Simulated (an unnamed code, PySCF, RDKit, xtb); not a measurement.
# SnSi2N2H8: ranking a sample of isomers, part 2 of 2

Which of a sample of isomers of SnSi2N2H8 is the most stable in the gas at 298.15 K, and what are its properties? The sample is small against all isomers, and the most stable one of this formula need not be in it. One structure proposed beforehand is put among the starts (marked given), to see whether the search confirms or beats it.

xtb, the unnamed code and PySCF; isolated molecules. The steps go on from the part before.

## Step 9: Energies at the top level

Each finalist gets a single point at CCSD(T)/def2-SVP + MP2/def2-TZVPP - MP2/def2-SVP.

c739d, CCSD(T)/def2-SVP:

File input.yaml:

```yaml
crystal:
  periodic: [false, false, false]
  atoms:
    - {symbol: "N", position_ang: [1.054643, -1.538721, -0.887984]}
    - {symbol: "N", position_ang: [-1.758720, -0.982035, -1.371626]}
    - {symbol: Si, position_ang: [2.010785, -2.824539, -0.210510]}
    - {symbol: Si, position_ang: [-0.408258, -0.805904, -0.293580]}
    - {symbol: Sn, position_ang: [-2.827507, 0.531397, -2.267160]}
    - {symbol: H, position_ang: [2.151071, -3.971569, -1.163890]}
    - {symbol: H, position_ang: [1.321430, -3.297967, 1.024876]}
    - {symbol: H, position_ang: [3.397345, -2.382786, 0.143749]}
    - {symbol: H, position_ang: [1.391982, -1.165201, -1.772992]}
    - {symbol: H, position_ang: [-0.639579, -1.446941, 1.036196]}
    - {symbol: H, position_ang: [-0.256461, 0.675018, -0.139736]}
    - {symbol: H, position_ang: [-2.062973, -1.932644, -1.575266]}
    - {symbol: H, position_ang: [-3.916310, -0.655660, -3.050929]}
basis:
  gaussian:
    orbitals: def2-SVP
correlation:
  method: ccsd_t
  frozen_orbitals: {H: 0, Si: 5, Sn: 4, "N": 1}
```

Run with:

```bash
$ dft run input.yaml --threads 2 --pin off --max-ram 6090MiB --events-out events.jsonl --progress --plain --runs-dir runs
```

What it wrote, shortened:

```text
Warning: RAYON_NUM_THREADS=2 ignored (pool sized by the plan → 2); use --threads N
Functional definition: HF
  name "HF"
[...]
1370 factors; integrals over basis functions are off by at most 1.2e-3 eV
[...]
mean field -24614.66948945 eV, -904.5724193150 hartree, gradient 3.7e-6 eV, S^2 0.000000; 0 other end points of the search recorded, 0 dependent functions left out
16 core orbitals not correlated: weight in the atoms' cores, before any rotation towards them, 1.000 or more for the frozen orbitals, at most 0.000 for the correlated occupied ones
reference -24614.66948945 eV, -904.5724193150 hartree; 20, 20 occupied and 94, 94 virtual orbitals, 1370 factors
second order -17.26566943 eV of doubles, -0.00000000 eV of singles
cycle   1  -18.28461237 eV  change    -1.0e0 eV  update   1.2e-1
[...]
cycle  10  -19.06575994 eV  change    1.0e-5 eV  update   3.4e-5
perturbative correction -0.56946395 eV, -0.0209274142 hartree
Total energy: -24634.30471334 eV, -905.2940004837 hartree
```

Wall time 23 s (2 threads of Intel Xeon Platinum 8488C (Sapphire Rapids), shared host); peak memory 0.86 GiB.

## Step 10: c739d at MP2/def2-TZVPP

input.yaml: that of step 9 with these lines changed.

```diff
@@ -18,5 +18,5 @@
   gaussian:
-    orbitals: def2-SVP
+    orbitals: def2-TZVPP
 correlation:
-  method: ccsd_t
+  method: mp2
   frozen_orbitals: {H: 0, Si: 5, Sn: 4, "N": 1}
```

Run with:

```bash
$ dft run input.yaml --threads 2 --pin off --max-ram 6090MiB --events-out events.jsonl --progress --plain --runs-dir runs
```

What it wrote:

```text
Warning: RAYON_NUM_THREADS=2 ignored (pool sized by the plan → 2); use --threads N
Functional definition: HF
  name "HF"
  exchange = exact_x
  correlation = 0
1955 factors; integrals over basis functions are off by at most 8.5e-4 eV
mean field evaluation 1: about -24618.0791 eV, gradient 5.1e1 eV
mean field evaluation 2: about -24618.3524 eV, gradient 5.1e1 eV
mean field evaluation 4: about -24624.2675 eV, gradient 5.2e0 eV
mean field evaluation 8: about -24624.3796 eV, gradient 4.4e-1 eV
mean field -24624.38053124 eV, -904.9292935185 hartree, gradient 2.6e-6 eV, S^2 0.000000; 0 other end points of the search recorded, 0 dependent functions left out
16 core orbitals not correlated: weight in the atoms' cores, before any rotation towards them, 1.000 or more for the frozen orbitals, at most 0.000 for the correlated occupied ones
reference -24624.38053124 eV, -904.9292935185 hartree; 20, 20 occupied and 272, 272 virtual orbitals, 1955 factors
second order -26.88895867 eV of doubles, -0.00000000 eV of singles
Total energy: -24651.26948991 eV, -905.9174445236 hartree
```

It took 15 s on 2 threads of Intel Xeon Platinum 8488C (Sapphire Rapids), shared host; peak memory 0.98 GiB.

## Step 11: c114a at CCSD(T)/def2-SVP

File input.yaml:

```yaml
crystal:
  periodic: [false, false, false]
  atoms:
    - {symbol: "N", position_ang: [-0.910722, 1.962463, -1.607913]}
    - {symbol: "N", position_ang: [0.335685, 0.031232, 0.400790]}
    - {symbol: Si, position_ang: [1.263001, -0.512525, 1.773363]}
    - {symbol: Si, position_ang: [-0.572366, -1.121595, -0.539179]}
    - {symbol: Sn, position_ang: [0.412383, 2.079992, -0.071061]}
    - {symbol: H, position_ang: [-1.454856, 1.162309, -1.918208]}
    - {symbol: H, position_ang: [-1.152820, 2.785291, -2.151390]}
    - {symbol: H, position_ang: [2.301733, -1.527098, 1.404333]}
    - {symbol: H, position_ang: [0.408579, -1.120197, 2.843029]}
    - {symbol: H, position_ang: [1.961187, 0.680029, 2.355306]}
    - {symbol: H, position_ang: [-0.053442, -1.250186, -1.938564]}
    - {symbol: H, position_ang: [-2.017209, -0.736398, -0.648509]}
    - {symbol: H, position_ang: [-0.500652, -2.468218, 0.112704]}
basis:
  gaussian: {orbitals: def2-SVP}
correlation: {method: ccsd_t, frozen_orbitals: {H: 0, Si: 5, Sn: 4, "N": 1}}
```

Run with:

```bash
$ dft run input.yaml --threads 2 --pin off --max-ram 6090MiB --events-out events.jsonl --progress --plain --runs-dir runs
```

What it wrote, shortened:

```text
Warning: RAYON_NUM_THREADS=2 ignored (pool sized by the plan → 2); use --threads N
Functional definition: HF
  name "HF"
[...]
1368 factors; integrals over basis functions are off by at most 1.2e-3 eV
[...]
mean field -24614.38010180 eV, -904.5617845152 hartree, gradient 2.0e-6 eV, S^2 0.000000; 0 other end points of the search recorded, 0 dependent functions left out
16 core orbitals not correlated: weight in the atoms' cores, before any rotation towards them, 1.000 or more for the frozen orbitals, at most 0.000 for the correlated occupied ones
reference -24614.38010180 eV, -904.5617845152 hartree; 20, 20 occupied and 94, 94 virtual orbitals, 1368 factors
second order -17.53145492 eV of doubles, -0.00000000 eV of singles
cycle   1  -18.44457822 eV  change   -9.1e-1 eV  update   1.3e-1
[...]
cycle  10  -19.25174255 eV  change    3.6e-5 eV  update   3.2e-5
perturbative correction -0.61207386 eV, -0.0224932995 hartree
Total energy: -24634.24391822 eV, -905.2917663042 hartree
```

It took 22 s on 2 threads of Intel Xeon Platinum 8488C (Sapphire Rapids), shared host; peak memory 0.87 GiB.

## Step 12: The ranking

Energies in kcal/mol from c739d; G adds the thermal terms to the CCSD(T)/def2-SVP + MP2/def2-TZVPP - MP2/def2-SVP energy. The columns left of the relaxed level are at the tight-binding geometries.

| label | SMILES | spin | GFN2-xTB | HF/STO-3G | r2SCAN-D4/def2-SVP | PBE0-D4/def2-SVP | HF/def2-SVP | MP2/def2-SVP | CCSD(T)/def2-SVP + MP2/def2-TZVPP - MP2/def2-SVP | G | share at equilibrium | T1 |
| --- | --- | --- | --- | --- | --- | --- | --- | --- | --- | --- | --- | --- |
| c739d | [SiH3]N[SiH2][NH][SnH] | singlet | 0.0 | 0.0 | 0.0 | 0.0 | 0.0 | 0.0 | 0.0 | 0.0 | 77.4 % | 0.015 |
| c250a | [SiH3][NH][Sn][NH][SiH3] | singlet | 7.6 | -10.2 | 0.3 | 2.3 | 5.0 | 0.7 | 1.1 | 0.9 | 16.2 % | 0.015 |
| c114a | [NH2][Sn][N]([SiH3])[SiH3] | singlet | 12.1 | 0.6 | 3.1 | 2.3 | 6.7 | 0.5 | 0.5 | 1.8 | 4.0 % | 0.016 |
| c895a | N[SiH2][N]([SiH3])[SnH] | singlet | 6.0 | 9.7 | 0.5 | 1.7 | 5.1 | 1.9 | 1.7 | 2.1 | 2.3 % | 0.015 |

Lowest found: c739d, `[SiH3]N[SiH2][NH][SnH]`, a singlet. Bond lengths: N1–Si3 1.740 Å, N1–Si4 1.741 Å, N2–Si4 1.737 Å, N2–Sn5 2.058 Å, Si3–H6 1.498 Å, Si3–H7 1.492 Å, Si3–H8 1.498 Å, N1–H9 1.018 Å, Si4–H10 1.494 Å, Si4–H11 1.497 Å, N2–H12 1.019 Å, Sn5–H13 1.791 Å. Some angles: Si3–N1–Si4 129.8°, N1–Si4–N2 113.5°, Si4–N2–Sn5 126.8°, N1–Si3–H6 111.7°, N1–Si3–H7 107.6°, N1–Si3–H8 112.5°, Si3–N1–H9 115.3°, Si4–N1–H9 114.9°, N1–Si4–H10 104.7°, N1–Si4–H11 111.5°.

```xyz
13

N     1.0546   -1.5387   -0.8880
N    -1.7587   -0.9820   -1.3716
Si    2.0108   -2.8245   -0.2105
Si   -0.4083   -0.8059   -0.2936
Sn   -2.8275    0.5314   -2.2672
H     2.1511   -3.9716   -1.1639
H     1.3214   -3.2980    1.0249
H     3.3973   -2.3828    0.1437
H     1.3920   -1.1652   -1.7730
H    -0.6396   -1.4469    1.0362
H    -0.2565    0.6750   -0.1397
H    -2.0630   -1.9326   -1.5753
H    -3.9163   -0.6557   -3.0509
```

## Step 13: Density, orbitals and dipole (PBE0/def2-SVPD)

File input.yaml:

```yaml
crystal:
  periodic: [false, false, false]
  atoms:
    - {symbol: "N", position_ang: [1.054643, -1.538721, -0.887984]}
    - {symbol: N, position_ang: [-1.758720, -0.982035, -1.371626]}
    - {symbol: Si, position_ang: [2.010785, -2.824539, -0.210510]}
    - {symbol: Si, position_ang: [-0.408258, -0.805904, -0.293580]}
    - {symbol: Sn, position_ang: [-2.827507, 0.531397, -2.267160]}
    - {symbol: H, position_ang: [2.151071, -3.971569, -1.163890]}
    - {symbol: H, position_ang: [1.321430, -3.297967, 1.024876]}
    - {symbol: H, position_ang: [3.397345, -2.382786, 0.143749]}
    - {symbol: H, position_ang: [1.391982, -1.165201, -1.772992]}
    - {symbol: H, position_ang: [-0.639579, -1.446941, 1.036196]}
    - {symbol: H, position_ang: [-0.256461, 0.675018, -0.139736]}
    - {symbol: H, position_ang: [-2.062973, -1.932644, -1.575266]}
    - {symbol: H, position_ang: [-3.916310, -0.655660, -3.050929]}
basis:
  gaussian:
    orbitals: def2-SVPD
output: {forces: true, orbitals: {seedname: orbitals}}
hamiltonian:
  xc: {name: PBE0}
```

Run with:

```bash
$ dft run input.yaml --threads 2 --pin off --max-ram 6090MiB --events-out events.jsonl --progress --plain --runs-dir runs
```

What it wrote, shortened:

```text
Warning: RAYON_NUM_THREADS=2 ignored (pool sized by the plan → 2); use --threads N
Functional definition: PBE0
  name "PBE0"
[...]
1906 factors; integrals over basis functions are off by at most 1.2e-3 eV
[...]
mean field -24681.64422032 eV, -907.0336952775 hartree, gradient 3.7e-5 eV, S^2 0.000000; 0 other end points of the search recorded, 0 dependent functions left out
[...]
reference -24681.64426531 eV, -907.0336969308 hartree; 36, 36 occupied and 148, 148 virtual orbitals, 1906 factors
Total energy: -24681.64426531 eV, -907.0336969308 hartree
Atom 0 at     1.054643    -1.538721    -0.887984 Å, force     0.077657     0.108871    -0.175609 eV/Å
Atom 1 at    -1.758720    -0.982035    -1.371626 Å, force    -0.046873    -0.193875    -0.006851 eV/Å
Atom 2 at     2.010785    -2.824539    -0.210510 Å, force     0.092424    -0.157920     0.108685 eV/Å
Atom 3 at    -0.408258    -0.805904    -0.293580 Å, force    -0.043558     0.043287     0.071884 eV/Å
Atom 4 at    -2.827507     0.531397    -2.267160 Å, force    -0.049363     0.051327    -0.032058 eV/Å
Atom 5 at     2.151071    -3.971569    -1.163890 Å, force    -0.011112     0.032473    -0.004092 eV/Å
Atom 6 at     1.321430    -3.297967     1.024876 Å, force     0.001327     0.014117    -0.017295 eV/Å
Atom 7 at     3.397345    -2.382786     0.143749 Å, force    -0.027342     0.018555    -0.013668 eV/Å
Atom 8 at     1.391982    -1.165201    -1.772992 Å, force    -0.028756    -0.042587     0.077574 eV/Å
Atom 9 at    -0.639579    -1.446941     1.036196 Å, force     0.001587     0.001011    -0.012259 eV/Å
Atom 10 at    -0.256461     0.675018    -0.139736 Å, force     0.008529    -0.007193    -0.008383 eV/Å
Atom 11 at    -2.062973    -1.932644    -1.575266 Å, force     0.016108     0.122340     0.004925 eV/Å
Atom 12 at    -3.916310    -0.655660    -3.050929 Å, force     0.009372     0.009593     0.007148 eV/Å
Dipole moment:    -0.044985     0.081982    -0.208919 e Å
```

Run time: 8.4 s. Hardware: 2 threads of Intel Xeon Platinum 8488C (Sapphire Rapids), shared host; peak memory 0.62 GiB.

## Step 14: Electronic excitations (TD-PBE0/def2-SVPD)

An in-house driver calls PySCF's response routines at TD-PBE0/def2-SVPD; it has no typed input.

What it wrote:

```text
coarse grid: 50872 points
cycle   1  E = -900.2144401807  dE = -1.629e+01  |g| = 3.400e+00  |ddm| = 1.499e+01
cycle   2  E = -760.3953939252  dE =  1.398e+02  |g| = 1.202e+01  |ddm| = 7.486e+01
cycle   3  E = -898.5382411887  dE = -1.381e+02  |g| = 3.753e+00  |ddm| = 7.089e+01
cycle   4  E = -906.6589483128  dE = -8.121e+00  |g| = 1.109e+00  |ddm| = 8.265e+00
cycle   5  E = -906.4687691942  dE =  1.902e-01  |g| = 1.369e+00  |ddm| = 2.850e+00
cycle   6  E = -906.9972517011  dE = -5.285e-01  |g| = 3.476e-01  |ddm| = 1.807e+00
cycle   7  E = -907.0295058779  dE = -3.225e-02  |g| = 1.310e-01  |ddm| = 6.670e-01
cycle   8  E = -907.0329558485  dE = -3.450e-03  |g| = 5.603e-02  |ddm| = 1.855e-01
cycle   9  E = -907.0337307657  dE = -7.749e-04  |g| = 6.700e-03  |ddm| = 7.102e-02
cycle  10  E = -907.0337483112  dE = -1.755e-05  |g| = 1.986e-03  |ddm| = 1.583e-02
cycle  11  E = -907.0337498681  dE = -1.557e-06  |g| = 5.208e-04  |ddm| = 5.343e-03
final grid: 102856 points
cycle  12  E = -907.0337827547  dE = -3.759e-08  |g| = 6.742e-04  |ddm| = 7.057e-03
cycle  13  E = -907.0337824595  dE =  2.952e-07  |g| = 1.296e-03  |ddm| = 2.321e-03
cycle  14  E = -907.0337828700  dE = -4.104e-07  |g| = 1.028e-04  |ddm| = 1.462e-03
cycle  15  E = -907.0337828730  dE = -3.046e-09  |g| = 1.030e-05  |ddm| = 2.127e-04
cycle  16  E = -907.0337828730  dE = -3.183e-11  |g| = 4.808e-06  |ddm| = 2.409e-05
converged SCF energy = -907.0337828730

Static polarisability (au): isotropic 118.267, principal 94.654 105.606 154.540

Singlet excitations
state   eV       nm        f      main configurations
  1   3.1952    388.0   0.01990   H->L 0.98
  2   4.2683    290.5   0.04075   H-1->L 0.97
  3   4.7346    261.9   0.05152   H-2->L 0.91
  4   5.3007    233.9   0.01466   H-3->L 0.89
  5   5.4977    225.5   0.18769   H->L+1 0.88
  6   6.0029    206.5   0.04033   H-1->L+1 0.79, H-2->L+1 0.08
  7   6.1154    202.7   0.14308   H->L+3 0.73, H->L+2 0.20
  8   6.2204    199.3   0.03113   H->L+2 0.46, H-1->L+2 0.19, H->L+3 0.17

Triplet excitations (Tamm-Dancoff, eV): 2.2136 3.5061 4.3172
```

The roots found:

| excited state | energy (eV) | strength |
| --- | --- | --- |
| 1 | 3.195 | 0.0199 |
| 2 | 4.268 | 0.0408 |
| 3 | 4.735 | 0.0515 |
| 4 | 5.301 | 0.0147 |
| 5 | 5.498 | 0.1877 |
| 6 | 6.003 | 0.0403 |
| 7 | 6.115 | 0.1431 |
| 8 | 6.220 | 0.0311 |

## Step 15: The cation at the same geometry (PBE0/def2-SVPD)

input.yaml: that of step 13 with these lines changed.

```diff
@@ -19,4 +19,7 @@
     orbitals: def2-SVPD
-output: {forces: true, orbitals: {seedname: orbitals}}
+total_charge: 1
+magnetization:
+  spin_polarized: true
+  initial_magnetization: 1
 hamiltonian:
-  xc: {name: PBE0}
+  xc: pbe0
```

Run with:

```bash
$ dft run input.yaml --threads 2 --pin off --max-ram 6090MiB --events-out events.jsonl --progress --plain --runs-dir runs
```

What it wrote:

```text
Warning: RAYON_NUM_THREADS=2 ignored (pool sized by the plan → 2); use --threads N
Functional definition: PBE0
  name "PBE0"
  parameter a = 0.25
  parameter kappa = 0.804
  parameter beta = 0.06672455060314922
  exchange = (1 - a)*pbe_x(kappa = kappa, mu = beta*pi^2/3) + a*exact_x
  correlation = pbe_c(beta = beta)
1767 factors; their error is unknown
mean field evaluation 1: about -24651.7062 eV, gradient 6.8e1 eV
mean field evaluation 2: about -24506.1782 eV, gradient 1.4e2 eV
mean field evaluation 4: about -24668.7332 eV, gradient 2.2e1 eV
mean field evaluation 8: about -24672.8883 eV, gradient 5.6e-1 eV
mean field evaluation 16: about -24673.1051 eV, gradient 2.1e-2 eV
mean field evaluation 32: about -24672.9992 eV, gradient 3.1e0 eV
mean field -24673.10505961 eV, -906.7198869092 hartree, gradient 9.8e-6 eV, S^2 0.759628; 5 other end points of the search recorded, 0 dependent functions left out
reference -24673.10510505 eV, -906.7198885793 hartree; 36, 35 occupied and 148, 149 virtual orbitals, 1767 factors
Total energy: -24673.10510505 eV, -906.7198885793 hartree
```

It took 26 s on 2 threads of Intel Xeon Platinum 8488C (Sapphire Rapids), shared host; peak memory 0.8 GiB.

Difference from the parent: 8.54 eV.

## Step 16: The anion at the same geometry (PBE0/def2-SVPD)

File input.yaml:

```yaml
crystal:
  periodic: [false, false, false]
  atoms:
    - symbol: "N"
      position_ang: [1.054643, -1.538721, -0.887984]
    - symbol: N
      position_ang: [-1.758720, -0.982035, -1.371626]
    - symbol: Si
      position_ang: [2.010785, -2.824539, -0.210510]
    - symbol: Si
      position_ang: [-0.408258, -0.805904, -0.293580]
    - symbol: Sn
      position_ang: [-2.827507, 0.531397, -2.267160]
    - symbol: H
      position_ang: [2.151071, -3.971569, -1.163890]
    - symbol: H
      position_ang: [1.321430, -3.297967, 1.024876]
    - symbol: H
      position_ang: [3.397345, -2.382786, 0.143749]
    - symbol: H
      position_ang: [1.391982, -1.165201, -1.772992]
    - symbol: H
      position_ang: [-0.639579, -1.446941, 1.036196]
    - symbol: H
      position_ang: [-0.256461, 0.675018, -0.139736]
    - symbol: H
      position_ang: [-2.062973, -1.932644, -1.575266]
    - symbol: H
      position_ang: [-3.916310, -0.655660, -3.050929]
basis:
  gaussian: {orbitals: def2-SVPD}
total_charge: -1
magnetization: {spin_polarized: true, initial_magnetization: 1}
scf: {lower_state_search: off}
hamiltonian: {xc: pbe0}
```

Run with:

```bash
$ dft run input.yaml --threads 2 --pin off --max-ram 6090MiB --events-out events.jsonl --progress --plain --runs-dir runs
```

What it wrote, shortened:

```text
Warning: RAYON_NUM_THREADS=2 ignored (pool sized by the plan → 2); use --threads N
Functional definition: PBE0
  name "PBE0"
[...]
1767 factors; their error is unknown
[...]
mean field -24682.29373750 eV, -907.0575645936 hartree, gradient 4.4e-6 eV, S^2 0.755067; 0 other end points of the search recorded, 0 dependent functions left out
reference -24682.29378392 eV, -907.0575662996 hartree; 37, 36 occupied and 147, 148 virtual orbitals, 1767 factors
Total energy: -24682.29378392 eV, -907.0575662996 hartree
Checks for a lower state left out: stability, starts, cluster_reference, orbital_swaps, neighbouring_geometries, increment
```

Run time: 7.5 s. Hardware: 2 threads of Intel Xeon Platinum 8488C (Sapphire Rapids), shared host; peak memory 0.69 GiB.

Parent less the species with the added electron: 0.65 eV.

## Step 17: The triplet at the same geometry (PBE0/def2-SVPD)

File input.yaml:

```yaml
crystal:
  periodic: [false, false, false]
  atoms:
    - {symbol: "N", position_ang: [1.054643, -1.538721, -0.887984]}
    - {symbol: N, position_ang: [-1.758720, -0.982035, -1.371626]}
    - {symbol: Si, position_ang: [2.010785, -2.824539, -0.210510]}
    - {symbol: Si, position_ang: [-0.408258, -0.805904, -0.293580]}
    - {symbol: Sn, position_ang: [-2.827507, 0.531397, -2.267160]}
    - {symbol: H, position_ang: [2.151071, -3.971569, -1.163890]}
    - {symbol: H, position_ang: [1.321430, -3.297967, 1.024876]}
    - {symbol: H, position_ang: [3.397345, -2.382786, 0.143749]}
    - {symbol: H, position_ang: [1.391982, -1.165201, -1.772992]}
    - {symbol: H, position_ang: [-0.639579, -1.446941, 1.036196]}
    - {symbol: H, position_ang: [-0.256461, 0.675018, -0.139736]}
    - {symbol: H, position_ang: [-2.062973, -1.932644, -1.575266]}
    - {symbol: H, position_ang: [-3.916310, -0.655660, -3.050929]}
basis:
  gaussian:
    orbitals: def2-SVPD
magnetization:
  spin_polarized: true
  initial_magnetization: 2
hamiltonian:
  xc: pbe0
```

Run with:

```bash
$ dft run input.yaml --threads 2 --pin off --max-ram 6090MiB --events-out events.jsonl --progress --plain --runs-dir runs
```

What it wrote:

```text
Warning: RAYON_NUM_THREADS=2 ignored (pool sized by the plan → 2); use --threads N
Functional definition: PBE0
  name "PBE0"
  parameter a = 0.25
  parameter kappa = 0.804
  parameter beta = 0.06672455060314922
  exchange = (1 - a)*pbe_x(kappa = kappa, mu = beta*pi^2/3) + a*exact_x
  correlation = pbe_c(beta = beta)
1767 factors; their error is unknown
mean field evaluation 1: about -24668.5529 eV, gradient 5.0e1 eV
mean field evaluation 2: about -24599.6788 eV, gradient 1.1e2 eV
mean field evaluation 4: about -24678.9503 eV, gradient 6.3e0 eV
mean field evaluation 8: about -24679.1370 eV, gradient 1.6e-1 eV
mean field evaluation 16: about -24679.3553 eV, gradient 1.5e-3 eV
mean field -24679.35533652 eV, -906.9495803492 hartree, gradient 6.9e-5 eV, S^2 2.005780; 2 other end points of the search recorded, 0 dependent functions left out
reference -24679.35538203 eV, -906.9495820217 hartree; 37, 35 occupied and 147, 149 virtual orbitals, 1767 factors
Total energy: -24679.35538203 eV, -906.9495820217 hartree
```

Wall time 12 s (2 threads of Intel Xeon Platinum 8488C (Sapphire Rapids), shared host); peak memory 0.79 GiB.

It lies 2.29 eV above the singlet.

## Step 18: What came out

The summary covers parts 1 to 2.

| quantity | value |
| --- | --- |
| lowest structure found | [SiH3]N[SiH2][NH][SnH], singlet |
| next finalist | [SiH3][NH][Sn][NH][SiH3], singlet, 0.9 kcal/mol higher in G |
| share at equilibrium, among the finalists | 77.4 % |
| funnel | 80 starts, 75 minima at GFN2-xTB from these starts (77 with those found later), 13 screening runs, 5 relaxed, 4 ranked |
| dipole moment (PBE0/def2-SVPD) | 1.10 D |
| HOMO energy (PBE0/def2-SVPD) | -6.70 eV |
| LUMO energy (PBE0/def2-SVPD) | -2.31 eV |
| HOMO–LUMO gap (PBE0/def2-SVPD) | 4.38 eV |
| lowest excitation (TD-PBE0/def2-SVPD) | 3.20 eV (f = 0.020) |
| strongest of the states computed, same level | 5.50 eV (f = 0.188) |
| lowest triplet excitation, same level, Tamm-Dancoff | 2.21 eV |
| vertical ionisation energy | 8.54 eV |
| vertical electron affinity | 0.65 eV |
| vertical triplet less singlet | +2.29 eV |

In words: The search ends on `[SiH3]N[SiH2][NH][SnH]`. Its margin of 0.9 kcal/mol is inside the likely error of CCSD(T)/def2-SVP + MP2/def2-TZVPP - MP2/def2-SVP with harmonic terms (about 1.5 kcal/mol), so the order of the first two is not settled. With 18 minima in the window unscreened, the next finalist need not be the second lowest, and margin and share hold for the finalists alone. GFN2-xTB, r2SCAN-D4/def2-SVP, PBE0-D4/def2-SVP, HF/def2-SVP and MP2/def2-SVP already put its bonding pattern lowest among the structures in one piece; HF/STO-3G favours the singlet [SiH3][NH][Sn][NH][SiH3] (c250d, not a finalist). Spin-orbit coupling, which matters for elements this heavy, is left out. 18 minima inside the window were never screened. The search beats the structure proposed beforehand. Lowest found is not proven lowest: the search is finite, and each finalist counts with one conformer. The lowest isomer need not be the one that is made and kept in a bottle, which depends on barriers.
